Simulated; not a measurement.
# YPd2: a trial structure relaxed, part 2 of 3

Aim: relax YPd2 from this start, fluorite type (Fm-3m, No. 225), and see where it ends.

DFT PBE, scalar-relativistic, plane waves, PAW.

**4. The relaxation (candidate A)**

input.yaml

```yaml
crystal:
  lattice:
    - [0.0, 3.2428957401, 3.2428957401]
    - [3.2428957401, 0.0, 3.2428957401]
    - [3.2428957401, 3.2428957401, 0.0]
  atoms:
    - { symbol: "Y", position: [0.0, 0.0, 0.0] }
    - { symbol: Pd, position: [0.25, 0.25, 0.25] }
    - { symbol: Pd, position: [0.75, 0.75, 0.75] }
basis:
  ecutwfc: 420
kpoints:
  mp_grid: { grid: [12, 12, 12] }
hamiltonian:
  xc: pbe
scf:
  occupations: { method: gaussian, width: 0.1 }
output:
  forces: true
  stress: true
  eigenvalues: true
relax:
  adjacent_minimum: "off"
  f_tol: 0.01
  max_steps: 80
  cell: { stress_tol: 0.05 }
```

Started as:

```sh
$ dft run input.yaml --threads 1 --pin off --max-ram 2560MiB --backend cpu --events-out ev --progress --plain --runs-dir out
```

The log of the run:

```text
Warning: RAYON_NUM_THREADS=1 ignored (pool sized by the plan → 1); use --threads N
Engine: dft, aarch64-unknown-linux-gnu
Pseudopotentials: kind: paw
Pseudopotential: Y, paw, valence charge 11, recommended cutoff 420 eV (normal), Y.paw
Pseudopotential: Pd, paw, valence charge 18, recommended cutoff 420 eV (normal), Pd.paw
Functional definition: PBE
  parameter kappa = 0.804
  parameter beta = 0.06672455060314922
  exchange = pbe_x(kappa = kappa, mu = beta*pi^2/3)
  correlation = pbe_c(beta = beta)
Crystal: 3 atoms, lattice volume = 68.207 Å³
Basis set: ecut = 420 eV, 1363 PW (Γ), exchange–correlation on 64×64×64 points (8 copies of the dense FFT grid, shifted against one another)
Bands: 29, of which v1, the nominal top of the filled ones, is band 24 counted from 1 (23 counted from 0)
Symmetry: 48 space group operations
Space group: Fm-3m (ITA 225), of the structure as read, at distance tolerance 4.1e-5 Å
k-points: 72 of 1728
Non-local potential: Y, projectors of the file, l = 0: 3, l = 1: 2, l = 2: 2, l = 3: 1
Non-local potential: Pd, projectors of the file, l = 0: 2, l = 1: 2, l = 2: 2, l = 3: 1
PAW form: soft (Blöchl's): semilocal exchange-correlation on the pseudo side does not see the compensation charge
PAW one-centre angular grid: Y, 590 points (default); XC on 64 Gauss nodes
PAW one-centre angular grid: Pd, 590 points (default); XC on 64 Gauss nodes
Initial density: superposition of atomic densities (neutral atoms: chi_scale 0, normalization atom), corrected by the library's trained network
Initial wavefunctions: pseudopotential atomic-orbital guess
Functional: x = pbe(κ = 0.804, μ = 0.2195149727645171), c = pbe(β = 0.06672455060314922)
SCF iter   1: F=—  HF=-17795.530982 eV  |F-HF|=—  |Δ(HF+E_count)|=         —  Δρ=4.72e-3  dr2=2.07e-2  ethr=1.77e-3  ⟨swp⟩=5.5  Hψ=8023  notcnv=0
preconditioner: auto → LDOS  [metal: Δε(μ)=0.032 eV  Ē_g=9.547 eV  σ=0.100 eV  W_gap=0.18  n_scr=14 (ndim 8)  ℏωp=24.2 eV  f_vac=0.032  D(μ)=1.48/eV (n_scr^D=14)  β→1.0]
SCF iter   2: F=—  HF=-17795.535343 eV  |F-HF|=—  |Δ(HF+E_count)|=   4.36e-3  Δρ=7.73e-3  dr2=4.38e-2  ethr=4.40e-5  ⟨swp⟩=2.0  Hψ=4400  notcnv=0  defer=9
SCF iter   3: F=—  HF=-17795.527842 eV  |F-HF|=—  |Δ(HF+E_count)|=   7.50e-3  Δρ=1.58e-3  dr2=1.92e-3  ethr=4.40e-5  ⟨swp⟩=2.0  Hψ=3445  notcnv=0  defer=9
SCF iter   4: F=—  HF=-17795.527490 eV  |F-HF|=—  |Δ(HF+E_count)|=   3.53e-4  Δρ=1.23e-4  dr2=1.44e-5  ethr=4.08e-6  ⟨swp⟩=2.0  Hψ=2718  notcnv=0  defer=9
SCF iter   5: F=—  HF=-17795.527487 eV  |F-HF|=—  |Δ(HF+E_count)|=   2.61e-6  Δρ=8.89e-6  dr2=7.23e-8  ethr=3.06e-8  ⟨swp⟩=2.0  Hψ=2844  notcnv=0  defer=9
SCF iter   6: F=-17795.527487 eV  HF=-17795.527487 eV  |F-HF|=3.82e-10  |Δ(HF+E_count)|=   2.72e-8  Δρ=2.15e-6  dr2=2.10e-9  ethr=1.54e-10  ⟨swp⟩=5.2  Hψ=8243  notcnv=0
SCF 1 converged in 6 iterations: F = -17795.527487 eV  dr2 = 2.10e-9
relax step   1: F+E_penalty+E_count = -17795.52748720 eV  Δ(F+E_penalty+E_count) = +0.000e0 eV  max|allowed force component| = 1.850e-17 eV/Å  Δτ_max = 0.0000 Å  P = +0.177 GPa  Ω = 68.207 Å³  (6 SCF iters, dr2 threshold 1.00e-7 eV, accepted)
Crystal: 3 atoms, lattice volume = 68.497 Å³
Initial density: handed on by an earlier stage of this run
Initial wavefunctions: those handed on with the density
iter 1 solved again at ethr=1.68e-6 eV; its pass at ethr=3.10e-3 eV (dr2=7.90e-4 eV) is discarded
SCF iter   1: F=—  HF=-17795.527662 eV  |F-HF|=—  |Δ(HF+E_count)|=         —  Δρ=9.10e-4  dr2=1.01e-3  ethr=1.68e-6  ⟨swp⟩=2.2  Hψ=9133  notcnv=0
preconditioner: auto → LDOS  [metal: Δε(μ)=0.028 eV  Ē_g=9.561 eV  σ=0.100 eV  W_gap=0.16  n_scr=14 (ndim 8)  ℏωp=24.2 eV  f_vac=0.029  D(μ)=1.46/eV (n_scr^D=14)  β→1.0]
SCF iter   2: F=—  HF=-17795.527817 eV  |F-HF|=—  |Δ(HF+E_count)|=   1.55e-4  Δρ=1.59e-3  dr2=1.94e-3  ethr=1.68e-6  ⟨swp⟩=2.0  Hψ=3541  notcnv=0
SCF iter   3: F=—  HF=-17795.527508 eV  |F-HF|=—  |Δ(HF+E_count)|=   3.09e-4  Δρ=5.66e-4  dr2=2.26e-4  ethr=1.68e-6  ⟨swp⟩=2.0  Hψ=2781  notcnv=0
SCF iter   4: F=—  HF=-17795.527467 eV  |F-HF|=—  |Δ(HF+E_count)|=   4.13e-5  Δρ=1.45e-5  dr2=1.14e-7  ethr=4.81e-7  ⟨swp⟩=2.0  Hψ=2788  notcnv=0
SCF iter   5: F=—  HF=-17795.527471 eV  |F-HF|=—  |Δ(HF+E_count)|=   3.81e-6  Δρ=2.18e-6  dr2=2.12e-9  ethr=1.67e-10  ⟨swp⟩=5.9  Hψ=8481  notcnv=0
SCF iter   6: F=-17795.527471 eV  HF=-17795.527471 eV  |F-HF|=6.18e-11  |Δ(HF+E_count)|=   1.11e-9  Δρ=3.58e-7  dr2=9.75e-11  ethr=4.52e-12  ⟨swp⟩=1.0  Hψ=5400  notcnv=0
SCF 2 converged in 6 iterations: F = -17795.527471 eV  dr2 = 9.75e-11
relax step   2: F+E_penalty+E_count = -17795.52747068 eV  Δ(F+E_penalty+E_count) = +1.652e-5 eV  max|allowed force component| = 5.243e-17 eV/Å  Δτ_max = 0.0000 Å  P = -0.137 GPa  Ω = 68.497 Å³  energy of the carried Pulay correction = -5.204e-5 eV  (6 SCF iters, dr2 threshold 7.84e-8 eV, accepted)
Crystal: 3 atoms, lattice volume = 68.371 Å³
iter 1 solved again at ethr=3.26e-7 eV; its pass at ethr=3.10e-3 eV (dr2=1.53e-4 eV) is discarded
SCF iter   1: F=—  HF=-17795.527589 eV  |F-HF|=—  |Δ(HF+E_count)|=         —  Δρ=3.98e-4  dr2=1.92e-4  ethr=3.26e-7  ⟨swp⟩=2.2  Hψ=9109  notcnv=0
preconditioner: auto → LDOS  [metal: Δε(μ)=0.030 eV  Ē_g=9.559 eV  σ=0.100 eV  W_gap=0.17  n_scr=14 (ndim 8)  ℏωp=24.2 eV  f_vac=0.029  D(μ)=1.47/eV (n_scr^D=14)  β→1.0]
SCF iter   2: F=—  HF=-17795.527617 eV  |F-HF|=—  |Δ(HF+E_count)|=   2.81e-5  Δρ=6.89e-4  dr2=3.63e-4  ethr=3.26e-7  ⟨swp⟩=2.0  Hψ=3519  notcnv=0
SCF iter   3: F=—  HF=-17795.527556 eV  |F-HF|=—  |Δ(HF+E_count)|=   6.11e-5  Δρ=2.43e-4  dr2=4.15e-5  ethr=3.26e-7  ⟨swp⟩=2.0  Hψ=2779  notcnv=0
SCF iter   4: F=—  HF=-17795.527548 eV  |F-HF|=—  |Δ(HF+E_count)|=   7.97e-6  Δρ=5.75e-6  dr2=2.24e-8  ethr=9.94e-11  ⟨swp⟩=4.5  Hψ=9445  notcnv=0
SCF iter   5: F=-17795.527548 eV  HF=-17795.527548 eV  |F-HF|=1.67e-10  |Δ(HF+E_count)|=   1.14e-9  Δρ=7.25e-7  dr2=1.88e-10  ethr=4.77e-11  ⟨swp⟩=2.0  Hψ=7138  notcnv=0
SCF 3 converged in 5 iterations: F = -17795.527548 eV  dr2 = 1.88e-10
relax step   3: F+E_penalty+E_count = -17795.52754779 eV  Δ(F+E_penalty+E_count) = -7.711e-5 eV  max|allowed force component| = 8.250e-17 eV/Å  Δτ_max = 0.0000 Å  P = -0.001 GPa  Ω = 68.371 Å³  energy of the carried Pulay correction = -2.934e-5 eV  (5 SCF iters, dr2 threshold 4.67e-8 eV, accepted)
Initial wavefunctions: pseudopotential atomic-orbital guess (no wavefunctions were taken with the density)
iter 1 solved again at ethr=2.62e-8 eV; its pass at ethr=3.10e-3 eV (dr2=1.23e-5 eV) is discarded
SCF iter   1: F=—  HF=-17795.527583 eV  |F-HF|=—  |Δ(HF+E_count)|=         —  Δρ=4.72e-6  dr2=2.79e-9  ethr=2.62e-8  ⟨swp⟩=3.7  Hψ=14015  notcnv=0
preconditioner: auto → LDOS  [metal: Δε(μ)=0.030 eV  Ē_g=9.562 eV  σ=0.100 eV  W_gap=0.17  n_scr=14 (ndim 8)  ℏωp=24.2 eV  f_vac=0.029  D(μ)=1.47/eV (n_scr^D=14)  β→1.0]
SCF iter   2: F=—  HF=-17795.527584 eV  |F-HF|=—  |Δ(HF+E_count)|=   6.09e-7  Δρ=1.56e-6  dr2=1.25e-9  ethr=5.93e-12  ⟨swp⟩=2.9  Hψ=4182  notcnv=0
SCF iter   3: F=—  HF=-17795.527584 eV  |F-HF|=—  |Δ(HF+E_count)|=  7.64e-11  Δρ=1.66e-6  dr2=2.10e-9  ethr=2.65e-12  ⟨swp⟩=2.0  Hψ=3776  notcnv=0
SCF iter   4: F=—  HF=-17795.527584 eV  |F-HF|=—  |Δ(HF+E_count)|=  3.02e-10  Δρ=7.37e-7  dr2=3.97e-10  ethr=2.65e-12  ⟨swp⟩=2.5  Hψ=2718  notcnv=0
SCF iter   5: F=-17795.527584 eV  HF=-17795.527584 eV  |F-HF|=2.18e-11  |Δ(HF+E_count)|=  6.91e-11  Δρ=1.53e-7  dr2=1.69e-11  ethr=1.00e-12  ⟨swp⟩=4.4  Hψ=9388  notcnv=0
SCF 4 converged in 5 iterations: F = -17795.527584 eV  dr2 = 1.69e-11
relax step   4: F+E_penalty+E_count = -17795.52758388 eV  Δ(F+E_penalty+E_count) = -3.609e-5 eV  max|allowed force component| = 7.401e-17 eV/Å  Δτ_max = 0.0000 Å  P = -0.002 GPa  Ω = 68.371 Å³  stress off target by 1.68e-3 GPa  SCF on the basis re-selected at this cell (its energy is not comparable with the rows above)  (5 SCF iters)
basis re-selected at this cell: Δ(F+E_penalty+E_count) = -3.609e-5 eV, ΔP = -0.001 GPa vs the last step (what re-selecting the basis moved, of the pressure what is left beyond the Pulay correction that the steps carried, after the strain that the cell walked since its last selection, with what the two solves' SCF thresholds leave and, on support functions, any second-order correction that the steps lacked; it is no measure of the basis error at this ecutwfc). This SCF's stress stands 1.68e-3 GPa from its target on what of the cell is left free (relax.cell.stress_tol is 5.00e-2 GPa) and its largest allowed force component is 7.40e-17 eV/Å (relax.f_tol is 1.00e-2 eV/Å): within both
SCF converged after 5 iterations
Free energy (F): -17795.527584 eV
Harris-Foulkes:  -17795.527584 eV  (|F-HF|=2.18e-11)
Internal energy: -17795.520236 eV  (E = F + TS)
E sigma→0 (E₀):  -17795.523910 eV
Entropy (-TS):   -0.007348 eV (-2.449 meV/atom)
Fermi energy:    12.517698 eV
--- Per-component energies (eV) ---
  E_band       = -631.166787
  E_kinetic    = 1338.324140
  E_local      = -5646.597014  (includes V_loc(G=0)·N_el)
  E_nonlocal   = 484.472750
  E_hartree    = 2265.965090
  E_xc         = -511.023175
  E_vxc        = -622.504237  (∫ρ·V_xc dr)
  E_paw        = -10328.116477  (= ΣΔE_a)
  E_vpaw       = -716.793334  (= ΣTr[D̂ρ^β])
  E_aug_tail   = 0.000384  (compensation charges beyond the density's cutoff)
  E_ewald      = -5398.545933
  E_smearing   = -0.007348  (= −TS)
  E_closure    = 0.000000  (closes the sum)
  Σ components = -17795.527584   (vs F -17795.527584, Δ=0.00e0)
--- Forces (eV/Å), atoms counted from 1 ---
  atom   1  Y      0.00000000    -0.00000000    -0.00000000
  atom   2  Pd    -0.00000000    -0.00000000    -0.00000000
  atom   3  Pd     0.00000000     0.00000000     0.00000000
  max |Σ_I F_I| component: 2.78e-17 eV/Å
--- Stress (GPa, compression-positive) ---
       -0.001676       0.000000       0.000000
        0.000000      -0.001676       0.000000
        0.000000       0.000000      -0.001676
  P = ⅓ Tr σ = -0.0017 GPa (-0.017 kbar)
--- Band table (eV; the first three rows and the last of 72) ---
  k-point 0: bands = ["-71.7848", "-71.7797", "-37.5488", "-37.5488", "-37.5488", "-37.5211", "-37.5211", "-37.5211", "-29.8140", "-9.8824", "-9.8824", "-9.8824", "7.2513", "8.5430", "8.5430", "9.4466", "9.4466", "9.4466", "10.2170", "10.2170", "10.2170", "11.1356", "11.1356", "13.5836", "13.5836", "13.5836", "16.6322", "16.6322", "19.2574"]
  k-point 1: bands = ["-71.7847", "-71.7798", "-37.5484", "-37.5483", "-37.5483", "-37.5217", "-37.5215", "-37.5215", "-29.8135", "-9.8849", "-9.8823", "-9.8823", "7.3459", "8.5755", "8.5755", "9.4011", "9.4539", "9.4539", "10.2026", "10.2026", "10.2649", "11.0587", "11.0587", "13.3608", "13.6936", "13.6936", "16.5568", "16.5568", "19.4975"]
  k-point 2: bands = ["-71.7844", "-71.7801", "-37.5471", "-37.5470", "-37.5470", "-37.5234", "-37.5229", "-37.5229", "-29.8123", "-9.8917", "-9.8822", "-9.8822", "7.6200", "8.6718", "8.6718", "9.3135", "9.4724", "9.4724", "10.1629", "10.1629", "10.3568", "10.8636", "10.8636", "12.8243", "13.9710", "13.9710", "16.3861", "16.3861", "19.8027"]
  k-point 71: bands = ["-71.7822", "-71.7822", "-37.5563", "-37.5537", "-37.5352", "-37.5352", "-37.5170", "-37.5166", "-29.8053", "-9.9053", "-9.9053", "-9.8830", "8.8060", "8.8060", "9.0660", "9.2499", "9.7579", "9.8286", "9.8286", "10.0971", "10.0971", "10.3081", "12.8426", "12.8861", "12.8861", "12.9141", "16.3079", "16.3079", "16.4005"]
--- Relaxed structure (3 steps of the walk, 3 accepted, 1 SCFs on fresh bases) ---
  F+E_penalty+E_count = -17795.52758388 eV   max|allowed force component| = 7.401e-17 eV/Å   (the final SCF, on the basis selected at the relaxed cell)
  cell:  # Å, volume = 68.3706 Å³
    - [6.68767579317546e-34, 3.2454867899928184, 3.2454867899928184]
    - [3.2454867899928184, 8.152595252632945e-34, 3.2454867899928184]
    - [3.2454867899928184, 3.2454867899928184, 7.1972129964650195e-34]
  atoms:
    - { symbol: Y, position: [-3.673160361290308e-35, 7.276723999945641e-35, -2.6549860857045688e-36] }
    - { symbol: Pd, position: [0.25, 0.25, 0.25] }
    - { symbol: Pd, position: [0.7500000000000001, 0.7500000000000001, 0.7500000000000001] }
```

Wall time 25 s (1 thread of Arm Neoverse V2, shared host); peak memory 0.41 GiB.

Step by step:

```
step  energy from step 1 (eV/cell)  largest force component (eV/Å)  pressure (GPa)  volume (Å³)
   1                        0.0000                          0.0000            0.18        68.21
   2                        0.0000                          0.0000           -0.14        68.50
   3                       -0.0001                          0.0000            0.00        68.37
   4                       -0.0001                          0.0000            0.00        68.37
```

Step 1 is the start. Step 4 repeats the geometry before it on a plane-wave basis chosen anew for that cell, so its energy need not be comparable with the rows above.

Lengths and angles in the start's conventional setting:

|  | before | after | change |
| --- | --- | --- | --- |
| a (Å) | 6.486 | 6.491 | +0.1 % |
| b (Å) | 6.486 | 6.491 | +0.1 % |
| c (Å) | 6.486 | 6.491 | +0.1 % |
| volume (Å³/atom) | 22.74 | 22.79 | +0.2 % |
| shortest distance (Å) | 2.808 | 2.811 | +0.1 % |
| space group (0.01 Å) | Fm-3m | Fm-3m | same |

Forces and stress were held to the start's 48 operations: a distortion of lower symmetry was not tested.

**5. Reference for the rattle test (candidate A)**

input.yaml

```yaml
crystal:
  lattice:
    - [0.0, 3.24548679, 3.24548679]
    - [3.24548679, 3.24548679, 0.0]
    - [-3.24548679, 6.49097358, -3.24548679]
  atoms:
    - { symbol: "Y", position: [0.0, 0.0, 1.0] }
    - { symbol: "Y", position: [0.5, 0.5, 0.5] }
    - { symbol: Pd, position: [0.375, 0.375, 0.875] }
    - { symbol: Pd, position: [0.875, 0.875, 0.375] }
    - { symbol: Pd, position: [0.125, 0.125, 0.625] }
    - { symbol: Pd, position: [0.625, 0.625, 0.125] }
basis:
  ecutwfc: 420
kpoints:
  mp_grid: { grid: [6, 6, 6] }
hamiltonian:
  xc: pbe
scf:
  occupations: { method: gaussian, width: 0.1 }
output:
  forces: true
  stress: true
  eigenvalues: true
```

Started as:

```sh
$ dft run input.yaml --threads 1 --pin off --max-ram 2560MiB --backend cpu --events-out ev --progress --plain --runs-dir out
```

The log of the run, shortened:

```text
Warning: RAYON_NUM_THREADS=1 ignored (pool sized by the plan → 1); use --threads N
[...]
[... 4 set-up lines as earlier in the session ...]
[...]
Crystal: 6 atoms, lattice volume = 136.741 Å³
[...]
  atom   3  Pd     0.00720623    -0.00720623     0.00720623
  atom   4  Pd     0.00720623    -0.00720623     0.00720623
  atom   5  Pd    -0.00720623     0.00720623    -0.00720623
  atom   6  Pd    -0.00720623     0.00720623    -0.00720623
[...]
--- Stress (GPa, compression-positive) ---
       -0.022577      -0.117617       0.117617
       -0.117617      -0.022577      -0.117617
        0.117617      -0.117617      -0.022577
  P = ⅓ Tr σ = -0.0226 GPa (-0.226 kbar)
--- Band table (eV; the first three rows and the last of 32) ---
[...]
```

Run time: 10 s. Hardware: 1 thread of Arm Neoverse V2, shared host; peak memory 0.48 GiB.

The cell is 2 times the relaxed one, so that distortions of longer period can show.

(Continued in part 3 of 3.)
